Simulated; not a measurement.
**CsLiCr2Te2S3: the effect of Hubbard term**

CsLiCr2Te2S3:

```
Cs Li Cr Te S
1.0
     7.28959   -2.10433    0.01772
     7.28959    2.10433    0.01772
    -2.53315    0.00000    7.28100
Cs Li Cr Te S
1 1 2 2 3
Direct
  0.50000 0.50000 0.00000
  0.00000 0.00000 0.50000
  0.32870 0.32870 0.43300
  0.67130 0.67130 0.56700
  0.80672 0.80672 0.17427
  0.19328 0.19328 0.82573
  0.16358 0.16358 0.39713
  0.83642 0.83642 0.60287
  0.50000 0.50000 0.50000
```

The cell was built by a generator and needn't be a form met in nature.

Alike in all runs:

- Program: an electronic-structure code
- Task: projected density of states
- Functional: PBE
- Potentials or basis: built-in PAW
- Cutoff: 420 eV (not typed: the program's choice for these potentials)
- k mesh: 7 × 7 × 4
- Occupations: fermi-dirac, width 0.05 eV
- Spin: collinear spin, ferromagnetic start
- Starting moments: [0.0, 0.0, 3.0, 3.0, 0.0, 0.0, 0.0, 0.0, 0.0] μB
- Hubbard projectors: ortho-atomic (the default)
- Double counting: fll (the default)

```csv
Hubbard term,pressure (GPa),moment (μB),largest force (eV/Å)
Cr d U = 2 eV,?,?,?
Cr d U = 4 eV,3.1,6.19,0.63
Cr d U = 6 eV,4.6,6.48,0.89
Cr d U = 8 eV,5.9,6.68,1.14
```

Q: What does the run with Hubbard term Cr d U = 2 eV give?

A: Pressure 1.6 GPa; moment 5.83 μB; largest force 0.36 eV/Å.

Worked out: A straight line through the other rows of the pressure, of slope 0.7 GPa per eV, extrapolates to 1.7 GPa, against the run's 1.6. A straight line through the other rows of the moment, of slope 0.123 μB per eV, extrapolates to 5.96 μB, against the run's 5.83. A straight line through the other rows of the largest force, of slope 0.128 eV/Å per eV, extrapolates to 0.38 eV/Å, against the run's 0.36.

Caveats: the magnetic or orbital state may not be the lowest; only a ferromagnetic start was run, and an antiferromagnetic order may lie lower in energy; the density of states is complete only up to the lowest level of the last band computed; forces of over 1 eV/Å show positions far from the minimum, so gaps and moduli don't describe the material at rest (some runs).

Cost: 4 timed runs behind this (inputs of 9 atoms) needed 80 to 87 s of wall time each, on 8 threads of Arm Neoverse V1. Launch command: `dft run input.yaml --threads 8 --pin off --max-ram 20480MiB --backend cpu --events-out ev --progress --plain --runs-dir out`. The hosts were shared, and the program was a development build.
